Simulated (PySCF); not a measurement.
# C₃H₅Br: NMR shieldings, spin-spin couplings, relativistic core levels

Wanted: NMR shieldings, spin-spin couplings, relativistic core levels for C₃H₅Br (`C=C(C)Br`).

Computed with PySCF 2.14.0 and routines of our own; the level stands in each step. Atoms count from 0.

### 1 The system as given

9 atoms, charge 0, multiplicity 1; geometry from: GFN2-xTB.

### 2 Optimising the geometry at PBE0-D3(BJ)/def2-SVP

The job: settings as JSON, then the geometry in Å.

```
{"job": {"xc": "PBE0", "basis": "def2-SVP", "d3": "d3bj", "grid": 1, "maxiter": 30, "shake": 0.01, "kind": "geom"}, "charge": 0, "multiplicity": 1}
C      1.290650    -0.533140     0.329920
C      0.308490     0.188100    -0.255400
C     -1.162680     0.129710     0.033920
Br     0.801150     1.448790    -1.640210
H      2.303310    -0.413410     0.043840
H      1.033270    -1.210180     1.101310
H     -1.496260     1.109500     0.354610
H     -1.320810    -0.583310     0.828700
H     -1.699320    -0.153210    -0.830410
```

The run is started by

```bash
$ OMP_NUM_THREADS=1 python heavy_run.py task.json out
```

One launch serves the whole session: the jobs run in the order shown.

Standard output:

```text
step   0  E = -2690.62401930  max force = 0.035393
step   1  E = -2690.62790881  max force = 0.008416
step   2  E = -2690.62835761  max force = 0.002563
step   3  E = -2690.62842696  max force = 0.002471
step   4  E = -2690.62851317  max force = 0.000985
step   5  E = -2690.62858393  max force = 0.001071
step   6  E = -2690.62862733  max force = 0.000884
step   7  E = -2690.62863396  max force = 0.000410
optimisation converged
```

Wall time 20 s (1 thread of Intel Xeon 6975P-C, shared host); peak memory 0.42 GiB.

Along the way:

| step | energy from step 0 (eV) | largest force component (eV/Å) |
| --- | --- | --- |
| 0 | 0.0000 | 1.8200 |
| 1 | -0.1058 | 0.4328 |
| 2 | -0.1181 | 0.1318 |
| 3 | -0.1199 | 0.1271 |
| 4 | -0.1223 | 0.0507 |
| 5 | -0.1242 | 0.0551 |
| 6 | -0.1254 | 0.0455 |
| 7 | -0.1256 | 0.0211 |

Distances of close pairs at the start and the end, largest changes first:

| bond | before (Å) | after (Å) | change (Å) |
| --- | --- | --- | --- |
| C2–H8 | 1.056 | 1.101 | +0.046 |
| C0–H5 | 1.058 | 1.094 | +0.036 |
| C1–Br3 | 1.936 | 1.902 | -0.034 |
| C0–H4 | 1.059 | 1.091 | +0.032 |
| C2–H7 | 1.079 | 1.100 | +0.020 |
| C0–C1 | 1.352 | 1.332 | -0.020 |
| C2–H6 | 1.084 | 1.101 | +0.018 |
| C1–C2 | 1.500 | 1.490 | -0.010 |

The end geometry stands in the next job.

| at the end point | value |
| --- | --- |
| point group (found at 0.08 Å tolerance) | Cs |
| rotational constants (GHz, main isotopes) | 9.270, 3.146, 2.384 |
| dipole moment (D) | 1.57 |

### 3 NMR shieldings: PBE0/pcJ-1 Br:dyall-v2z, spin–orbit

The job: settings as JSON, then the geometry in Å.

```
{"job": {"kind": "hnmr", "xc": "PBE0", "basis": {"default": "pcJ-1", "Br": "dyall-v2z"}, "rel": "so"}, "charge": 0, "multiplicity": 1}
C      1.332492    -0.302612     0.395493
C      0.302406     0.195657    -0.285814
C     -1.142908    -0.001076     0.018754
Br     0.627422     1.273822    -1.819134
H      2.366646    -0.112385     0.104589
H      1.146026    -0.924362     1.276057
H     -1.643014     0.964880     0.189553
H     -1.261940    -0.625788     0.915860
H     -1.657095    -0.488954    -0.824375
```

With the program's defaults for keys left out, this is: PBE0/pcJ-1 Br:dyall-v2z GIAO NMR shielding, X2C with spin-orbit coupling, screened-nuclear two-electron part, Gaussian nuclei, gas phase.

Standard output:

```text
spin-free SCF
coarse grid: 35232 points
cycle   1  E = -2723.1991229408  dE =  1.936e-01  |g| = 3.722e-01  |ddm| = 2.465e+00
cycle   2  E = -2723.1880449790  dE =  1.108e-02  |g| = 3.918e-01  |ddm| = 5.049e-01
cycle   3  E = -2723.2211211840  dE = -3.308e-02  |g| = 1.185e-01  |ddm| = 3.319e-01
cycle   4  E = -2723.2241986090  dE = -3.077e-03  |g| = 4.620e-02  |ddm| = 1.279e-01
cycle   5  E = -2723.2247265450  dE = -5.279e-04  |g| = 7.065e-03  |ddm| = 4.100e-02
cycle   6  E = -2723.2247400336  dE = -1.349e-05  |g| = 2.847e-03  |ddm| = 1.154e-02
cycle   7  E = -2723.2247411209  dE = -1.087e-06  |g| = 3.603e-04  |ddm| = 2.407e-03
final grid: 73560 points
cycle   8  E = -2723.2248861296  dE = -5.835e-08  |g| = 6.893e-04  |ddm| = 8.432e-04
cycle   9  E = -2723.2248860724  dE =  5.720e-08  |g| = 6.438e-04  |ddm| = 7.972e-04
cycle  10  E = -2723.2248861509  dE = -7.849e-08  |g| = 2.576e-04  |ddm| = 6.720e-04
cycle  11  E = -2723.2248861657  dE = -1.489e-08  |g| = 9.513e-05  |ddm| = 2.328e-04
cycle  12  E = -2723.2248861676  dE = -1.833e-09  |g| = 6.421e-06  |ddm| = 7.314e-05
converged SCF energy = -2723.2248861676
two-component SCF
cycle   1  E = -2723.1580734342  dE = -2.723e+03  |FDS-SDF| = 2.194e+01
cycle   2  E = -2723.3027721472  dE = -1.447e-01  |FDS-SDF| = 9.655e-02
cycle   3  E = -2723.3029010525  dE = -1.289e-04  |FDS-SDF| = 3.983e-03
cycle   4  E = -2723.3029099950  dE = -8.942e-06  |FDS-SDF| = 1.860e-03
cycle   5  E = -2723.3029111308  dE = -1.136e-06  |FDS-SDF| = 9.265e-04
cycle   6  E = -2723.3029115986  dE = -4.678e-07  |FDS-SDF| = 1.448e-04
cycle   7  E = -2723.3029116145  dE = -1.596e-08  |FDS-SDF| = 8.028e-05
converged, E = -2723.3029116145

Field gradients (au) and densities at the nuclei (bohr^-3)
atom        Vxx        Vyy        Vzz        centre      nuclear mean
  0 C     -0.0693    -0.1356     0.2050        125.883        125.880
  1 C      0.0849     0.2889    -0.3738        125.954        125.952
  2 C     -0.0450    -0.0554     0.1003        125.721        125.719
  3 Br    -3.5845    -4.2415     7.8260      40817.378      40757.626
  4 H     -0.1390    -0.1614     0.3004          0.469          0.469
  5 H     -0.1368    -0.1610     0.2978          0.468          0.468
  6 H     -0.1340    -0.1465     0.2806          0.469          0.469
  7 H     -0.1342    -0.1498     0.2840          0.471          0.471
  8 H     -0.1337    -0.1462     0.2799          0.469          0.469
without picture change
  3 Br                           8.0896                     66240.681

Core orbital energies (eV)
atom   shell        mean    spread
  3 Br 1s       -13364.557   0.000
  3 Br 2s        -1753.884   0.000
  3 Br 3s         -246.899   0.000
  3 Br 4s          -22.244   0.000
  3 Br 2p1/2     -1577.505   0.000
  3 Br 2p3/2     -1530.154   0.067
  3 Br 3p1/2      -185.194   0.000
  3 Br 3p3/2      -178.252   0.228
  3 Br 3d3/2       -71.268   0.255
  3 Br 3d5/2       -70.177   0.343

Shielding tensors (ppm)
atom      isotropic    diamagn.    paramagn.     s11        s22        s33       span
  0 C        59.63      252.03     -192.40     -47.98      93.79     133.07     181.04
  1 C        43.85      252.74     -208.89     -71.86      70.67     132.72     204.57
  2 C       154.15      244.83      -90.68     132.00     141.99     188.45      56.45
  3 Br     2292.88     2987.52     -694.64    1819.05    1920.08    3139.51    1320.46
  4 H        25.63       29.35       -3.72      22.47      23.01      31.41       8.94
  5 H        25.40       30.10       -4.71      21.98      24.24      29.97       7.98
  6 H        29.15       28.27        0.87      24.94      28.05      34.45       9.51
  7 H        29.16       29.38       -0.22      24.59      27.47      35.40      10.80
  8 H        29.13       28.26        0.87      24.95      27.99      34.44       9.49
```

It took 55 s on 1 thread of Intel Xeon 6975P-C, shared host; peak memory 1.2 GiB.

Key values:

| quantity | value |
| --- | --- |
| energy from spin-orbit coupling | -0.0780 Eh |

### 4 Spin-spin couplings: PBE0/pcJ-1 Br:dyall-v2z, spin–orbit

Settings changed since step 3:

```diff
@@ -1,2 +1,2 @@
-{"job": {"kind": "hnmr", "xc": "PBE0", "basis": {"default": "pcJ-1", "Br": "dyall-v2z"}, "rel": "so"}, "charge": 0, "multiplicity": 1}
+{"job": {"kind": "hj", "xc": "PBE0", "basis": {"default": "pcJ-1", "Br": "dyall-v2z"}, "rel": "so", "atoms": [3]}, "charge": 0, "multiplicity": 1}
 C      1.332492    -0.302612     0.395493
```

Level: PBE0/pcJ-1 Br:dyall-v2z indirect spin-spin coupling, X2C with spin-orbit coupling, screened-nuclear two-electron part, Gaussian nuclei, gas phase.

Standard output:

```text
spin-free SCF
coarse grid: 35232 points
cycle   1  E = -2723.1991229408  dE =  1.936e-01  |g| = 3.722e-01  |ddm| = 2.465e+00
cycle   2  E = -2723.1880449790  dE =  1.108e-02  |g| = 3.918e-01  |ddm| = 5.049e-01
cycle   3  E = -2723.2211211840  dE = -3.308e-02  |g| = 1.185e-01  |ddm| = 3.319e-01
cycle   4  E = -2723.2241986090  dE = -3.077e-03  |g| = 4.620e-02  |ddm| = 1.279e-01
cycle   5  E = -2723.2247265450  dE = -5.279e-04  |g| = 7.065e-03  |ddm| = 4.100e-02
cycle   6  E = -2723.2247400336  dE = -1.349e-05  |g| = 2.847e-03  |ddm| = 1.154e-02
cycle   7  E = -2723.2247411209  dE = -1.087e-06  |g| = 3.603e-04  |ddm| = 2.407e-03
final grid: 73560 points
cycle   8  E = -2723.2248861296  dE = -5.835e-08  |g| = 6.893e-04  |ddm| = 8.432e-04
cycle   9  E = -2723.2248860724  dE =  5.720e-08  |g| = 6.438e-04  |ddm| = 7.972e-04
cycle  10  E = -2723.2248861509  dE = -7.849e-08  |g| = 2.576e-04  |ddm| = 6.720e-04
cycle  11  E = -2723.2248861657  dE = -1.489e-08  |g| = 9.513e-05  |ddm| = 2.328e-04
cycle  12  E = -2723.2248861676  dE = -1.833e-09  |g| = 6.421e-06  |ddm| = 7.314e-05
converged SCF energy = -2723.2248861676
two-component SCF
cycle   1  E = -2723.1580734342  dE = -2.723e+03  |FDS-SDF| = 2.194e+01
cycle   2  E = -2723.3027721472  dE = -1.447e-01  |FDS-SDF| = 9.655e-02
cycle   3  E = -2723.3029010525  dE = -1.289e-04  |FDS-SDF| = 3.983e-03
cycle   4  E = -2723.3029099950  dE = -8.942e-06  |FDS-SDF| = 1.860e-03
cycle   5  E = -2723.3029111308  dE = -1.136e-06  |FDS-SDF| = 9.265e-04
cycle   6  E = -2723.3029115986  dE = -4.678e-07  |FDS-SDF| = 1.448e-04
cycle   7  E = -2723.3029116145  dE = -1.596e-08  |FDS-SDF| = 8.028e-05
converged, E = -2723.3029116145

Indirect spin-spin couplings
  i        j     bonds      J/Hz   K/1e19 T2/J   anisotropy/Hz
  3  79Br   0  13C    2        4.87        6.42       -62.8
  3  79Br   1  13C    1     -161.39     -212.49       137.0
  3  79Br   2  13C    2        7.55        9.95        43.3
  3  79Br   4   1H    3        7.40        2.45        27.2
  3  79Br   5   1H    3       19.18        6.35        59.7
  3  79Br   6   1H    3        1.36        0.45        11.4
  3  79Br   7   1H    3       21.55        7.13        41.6
  3  79Br   8   1H    3        1.21        0.40        11.3
```

Wall time 44 s (1 thread of Intel Xeon 6975P-C, shared host); peak memory 0.88 GiB.

Key values:

| quantity | value |
| --- | --- |
| energy from spin-orbit coupling | -0.0780 Eh |

### 5 Relativistic core levels: PBE0/pcJ-1 Br:dyall-v2z, spin–orbit

Settings changed since step 4:

```diff
@@ -1,2 +1,2 @@
-{"job": {"kind": "hj", "xc": "PBE0", "basis": {"default": "pcJ-1", "Br": "dyall-v2z"}, "rel": "so", "atoms": [3]}, "charge": 0, "multiplicity": 1}
+{"job": {"kind": "hxps", "xc": "PBE0", "basis": {"default": "pcJ-1", "Br": "dyall-v2z"}, "rel": "so", "holes": [[3, "3d"]]}, "charge": 0, "multiplicity": 1}
 C      1.332492    -0.302612     0.395493
```

With the program's defaults for keys left out, this is: PBE0/pcJ-1 Br:dyall-v2z core ionisation, delta-SCF with one localised hole, X2C with spin-orbit coupling, screened-nuclear two-electron part, Gaussian nuclei, gas phase.

Standard output:

```text
spin-free SCF
coarse grid: 35232 points
cycle   1  E = -2723.1991229408  dE =  1.936e-01  |g| = 3.722e-01  |ddm| = 2.465e+00
cycle   2  E = -2723.1880449790  dE =  1.108e-02  |g| = 3.918e-01  |ddm| = 5.049e-01
cycle   3  E = -2723.2211211840  dE = -3.308e-02  |g| = 1.185e-01  |ddm| = 3.319e-01
cycle   4  E = -2723.2241986090  dE = -3.077e-03  |g| = 4.620e-02  |ddm| = 1.279e-01
cycle   5  E = -2723.2247265450  dE = -5.279e-04  |g| = 7.065e-03  |ddm| = 4.100e-02
cycle   6  E = -2723.2247400336  dE = -1.349e-05  |g| = 2.847e-03  |ddm| = 1.154e-02
cycle   7  E = -2723.2247411209  dE = -1.087e-06  |g| = 3.603e-04  |ddm| = 2.407e-03
final grid: 73560 points
cycle   8  E = -2723.2248861296  dE = -5.835e-08  |g| = 6.893e-04  |ddm| = 8.432e-04
cycle   9  E = -2723.2248860724  dE =  5.720e-08  |g| = 6.438e-04  |ddm| = 7.972e-04
cycle  10  E = -2723.2248861509  dE = -7.849e-08  |g| = 2.576e-04  |ddm| = 6.720e-04
cycle  11  E = -2723.2248861657  dE = -1.489e-08  |g| = 9.513e-05  |ddm| = 2.328e-04
cycle  12  E = -2723.2248861676  dE = -1.833e-09  |g| = 6.421e-06  |ddm| = 7.314e-05
converged SCF energy = -2723.2248861676
two-component SCF
cycle   1  E = -2723.1580734342  dE = -2.723e+03  |FDS-SDF| = 2.194e+01
cycle   2  E = -2723.3027721472  dE = -1.447e-01  |FDS-SDF| = 9.655e-02
cycle   3  E = -2723.3029010525  dE = -1.289e-04  |FDS-SDF| = 3.983e-03
cycle   4  E = -2723.3029099950  dE = -8.942e-06  |FDS-SDF| = 1.860e-03
cycle   5  E = -2723.3029111308  dE = -1.136e-06  |FDS-SDF| = 9.265e-04
cycle   6  E = -2723.3029115986  dE = -4.678e-07  |FDS-SDF| = 1.448e-04
cycle   7  E = -2723.3029116145  dE = -1.596e-08  |FDS-SDF| = 8.028e-05
converged, E = -2723.3029116145

Field gradients (au) and densities at the nuclei (bohr^-3)
atom        Vxx        Vyy        Vzz        centre      nuclear mean
  0 C     -0.0693    -0.1356     0.2050        125.883        125.880
  1 C      0.0849     0.2889    -0.3738        125.954        125.952
  2 C     -0.0450    -0.0554     0.1003        125.721        125.719
  3 Br    -3.5845    -4.2415     7.8260      40817.378      40757.626
  4 H     -0.1390    -0.1614     0.3004          0.469          0.469
  5 H     -0.1368    -0.1610     0.2978          0.468          0.468
  6 H     -0.1340    -0.1465     0.2806          0.469          0.469
  7 H     -0.1342    -0.1498     0.2840          0.471          0.471
  8 H     -0.1337    -0.1462     0.2799          0.469          0.469
without picture change
  3 Br                           8.0896                     66240.681

Core orbital energies (eV)
atom   shell        mean    spread
  3 Br 1s       -13364.557   0.000
  3 Br 2s        -1753.884   0.000
  3 Br 3s         -246.899   0.000
  3 Br 4s          -22.244   0.000
  3 Br 2p1/2     -1577.505   0.000
  3 Br 2p3/2     -1530.154   0.067
  3 Br 3p1/2      -185.194   0.000
  3 Br 3p3/2      -178.252   0.228
  3 Br 3d3/2       -71.268   0.255
  3 Br 3d5/2       -70.177   0.343

hole in 3d5/2 of atom 3
cycle   1  E = -2720.1559212485  dE = -2.720e+03  |FDS-SDF| = 2.204e+00
cycle   2  E = -2720.2708662324  dE = -1.149e-01  |FDS-SDF| = 2.186e+00
cycle   3  E = -2720.5167950669  dE = -2.459e-01  |FDS-SDF| = 1.405e-01
cycle   4  E = -2720.5182731404  dE = -1.478e-03  |FDS-SDF| = 7.873e-02
cycle   5  E = -2720.5196837776  dE = -1.411e-03  |FDS-SDF| = 1.595e-02
cycle   6  E = -2720.5197408389  dE = -5.706e-05  |FDS-SDF| = 5.608e-03
cycle   7  E = -2720.5197488054  dE = -7.966e-06  |FDS-SDF| = 8.279e-04
cycle   8  E = -2720.5197490478  dE = -2.424e-07  |FDS-SDF| = 2.020e-04
cycle   9  E = -2720.5197490656  dE = -1.786e-08  |FDS-SDF| = 1.022e-04
converged, E = -2720.5197490656

Core binding energies (eV)
atom   line    delta-SCF   -orbital   splitting
  3 Br 3d5/2      75.851      70.18     1.091
```

Run time: 35 s. Hardware: 1 thread of Intel Xeon 6975P-C, shared host; peak memory 0.99 GiB.

Key values:

| quantity | value |
| --- | --- |
| energy from spin-orbit coupling | -0.0780 Eh |

### 6 NMR shieldings: PBE0/pcJ-1 Br:dyall-v2z, non-relativistic

Settings changed since step 5:

```diff
@@ -1,2 +1,2 @@
-{"job": {"kind": "hxps", "xc": "PBE0", "basis": {"default": "pcJ-1", "Br": "dyall-v2z"}, "rel": "so", "holes": [[3, "3d"]]}, "charge": 0, "multiplicity": 1}
+{"job": {"kind": "hnmr", "xc": "PBE0", "basis": {"default": "pcJ-1", "Br": "dyall-v2z"}, "rel": "nr"}, "charge": 0, "multiplicity": 1}
 C      1.332492    -0.302612     0.395493
```

Level: PBE0/pcJ-1 Br:dyall-v2z GIAO NMR shielding, non-relativistic, Gaussian nuclei, gas phase.

Standard output:

```text
non-relativistic SCF
coarse grid: 35232 points
cycle   1  E = -2690.9823379716  dE = -2.112e+01  |g| = 2.227e+00  |ddm| = 2.539e+00
cycle   2  E = -2690.9751803818  dE =  7.158e-03  |g| = 9.461e-01  |ddm| = 5.313e-01
cycle   3  E = -2690.9955528245  dE = -2.037e-02  |g| = 5.181e-01  |ddm| = 5.923e-01
cycle   4  E = -2691.0269172571  dE = -3.136e-02  |g| = 1.632e-01  |ddm| = 4.081e-01
cycle   5  E = -2691.0334627246  dE = -6.545e-03  |g| = 2.402e-02  |ddm| = 1.321e-01
cycle   6  E = -2691.0335616438  dE = -9.892e-05  |g| = 7.249e-03  |ddm| = 2.804e-02
cycle   7  E = -2691.0335764598  dE = -1.482e-05  |g| = 1.506e-03  |ddm| = 9.464e-03
cycle   8  E = -2691.0335769710  dE = -5.112e-07  |g| = 2.021e-04  |ddm| = 1.528e-03
final grid: 73560 points
cycle   9  E = -2691.0335722905  dE = -1.280e-08  |g| = 1.928e-04  |ddm| = 7.820e-04
cycle  10  E = -2691.0335722864  dE =  4.113e-09  |g| = 2.385e-04  |ddm| = 3.553e-04
cycle  11  E = -2691.0335722994  dE = -1.301e-08  |g| = 3.788e-05  |ddm| = 1.860e-04
cycle  12  E = -2691.0335722997  dE = -3.165e-10  |g| = 1.113e-05  |ddm| = 3.680e-05
converged SCF energy = -2691.0335722997
check of the scalar solution
cycle   1  E = -2691.0335722997  dE = -2.691e+03  |FDS-SDF| = 1.113e-05
cycle   2  E = -2691.0335722996  dE =  3.092e-11  |FDS-SDF| = 1.593e-05
converged, E = -2691.0335722996

Field gradients (au) and densities at the nuclei (bohr^-3)
atom        Vxx        Vyy        Vzz        centre      nuclear mean
  0 C     -0.0711    -0.1362     0.2074        125.311        125.308
  1 C      0.0836     0.2899    -0.3735        125.378        125.375
  2 C     -0.0450    -0.0557     0.1007        125.149        125.147
  3 Br    -3.3593    -3.9814     7.3407      29275.532      29251.704
  4 H     -0.1390    -0.1613     0.3004          0.469          0.469
  5 H     -0.1369    -0.1610     0.2979          0.468          0.468
  6 H     -0.1340    -0.1466     0.2806          0.469          0.469
  7 H     -0.1342    -0.1499     0.2841          0.471          0.471
  8 H     -0.1337    -0.1463     0.2800          0.469          0.469

Core orbital energies (eV)
atom   shell        mean    spread
  3 Br 1s       -13148.215   0.000
  3 Br 2s        -1703.715   0.000
  3 Br 3s         -238.539   0.000
  3 Br 4s          -21.600   0.000
  3 Br 2p        -1534.173   0.102
  3 Br 3p         -178.772   0.349
  3 Br 3d          -72.294   0.377

Shielding tensors (ppm)
atom      isotropic    diamagn.    paramagn.     s11        s22        s33       span
  0 C        58.73      252.89     -194.16     -49.07      91.33     133.95     183.01
  1 C        29.16      253.34     -224.18     -77.87      55.61     109.73     187.60
  2 C       153.80      245.66      -91.86     131.69     142.23     187.47      55.78
  3 Br     1990.20     3123.44    -1133.24    1490.84    1595.48    2884.27    1393.43
  4 H        25.82       29.30       -3.48      22.36      23.23      31.88       9.52
  5 H        25.76       30.10       -4.35      22.37      24.48      30.42       8.04
  6 H        29.22       28.25        0.97      25.12      28.10      34.44       9.32
  7 H        29.37       29.37        0.00      25.13      27.47      35.52      10.39
  8 H        29.20       28.23        0.97      25.13      28.04      34.44       9.31
```

Wall time 18 s (1 thread of Intel Xeon 6975P-C, shared host); peak memory 0.99 GiB.

### 7 Spin-spin couplings: PBE0/pcJ-1 Br:dyall-v2z, non-relativistic

Settings changed since step 6:

```diff
@@ -1,2 +1,2 @@
-{"job": {"kind": "hnmr", "xc": "PBE0", "basis": {"default": "pcJ-1", "Br": "dyall-v2z"}, "rel": "nr"}, "charge": 0, "multiplicity": 1}
+{"job": {"kind": "hj", "xc": "PBE0", "basis": {"default": "pcJ-1", "Br": "dyall-v2z"}, "rel": "nr", "atoms": [3]}, "charge": 0, "multiplicity": 1}
 C      1.332492    -0.302612     0.395493
```

With the program's defaults for keys left out, this is: PBE0/pcJ-1 Br:dyall-v2z indirect spin-spin coupling, non-relativistic, Gaussian nuclei, gas phase.

Standard output:

```text
non-relativistic SCF
coarse grid: 35232 points
cycle   1  E = -2690.9823379716  dE = -2.112e+01  |g| = 2.227e+00  |ddm| = 2.539e+00
cycle   2  E = -2690.9751803818  dE =  7.158e-03  |g| = 9.461e-01  |ddm| = 5.313e-01
cycle   3  E = -2690.9955528245  dE = -2.037e-02  |g| = 5.181e-01  |ddm| = 5.923e-01
cycle   4  E = -2691.0269172571  dE = -3.136e-02  |g| = 1.632e-01  |ddm| = 4.081e-01
cycle   5  E = -2691.0334627246  dE = -6.545e-03  |g| = 2.402e-02  |ddm| = 1.321e-01
cycle   6  E = -2691.0335616438  dE = -9.892e-05  |g| = 7.249e-03  |ddm| = 2.804e-02
cycle   7  E = -2691.0335764598  dE = -1.482e-05  |g| = 1.506e-03  |ddm| = 9.464e-03
cycle   8  E = -2691.0335769710  dE = -5.112e-07  |g| = 2.021e-04  |ddm| = 1.528e-03
final grid: 73560 points
cycle   9  E = -2691.0335722905  dE = -1.280e-08  |g| = 1.928e-04  |ddm| = 7.820e-04
cycle  10  E = -2691.0335722864  dE =  4.113e-09  |g| = 2.385e-04  |ddm| = 3.553e-04
cycle  11  E = -2691.0335722994  dE = -1.301e-08  |g| = 3.788e-05  |ddm| = 1.860e-04
cycle  12  E = -2691.0335722997  dE = -3.165e-10  |g| = 1.113e-05  |ddm| = 3.680e-05
converged SCF energy = -2691.0335722997
two-component SCF
cycle   1  E = -2691.0335722997  dE = -2.691e+03  |FDS-SDF| = 1.113e-05
cycle   2  E = -2691.0335722996  dE =  2.683e-11  |FDS-SDF| = 1.593e-05
converged, E = -2691.0335722996

Indirect spin-spin couplings
  i        j     bonds      J/Hz   K/1e19 T2/J   anisotropy/Hz
  3  79Br   0  13C    2        6.15        8.10       -60.7
  3  79Br   1  13C    1     -151.24     -199.13       171.7
  3  79Br   2  13C    2        8.55       11.25        39.8
  3  79Br   4   1H    3        7.01        2.32        26.9
  3  79Br   5   1H    3       18.38        6.09        58.8
  3  79Br   6   1H    3        1.25        0.41        11.0
  3  79Br   7   1H    3       20.92        6.93        40.2
  3  79Br   8   1H    3        1.10        0.36        10.8
```

It took 30 s on 1 thread of Intel Xeon 6975P-C, shared host; peak memory 0.78 GiB.

(Part 1 of 2 ends here.)
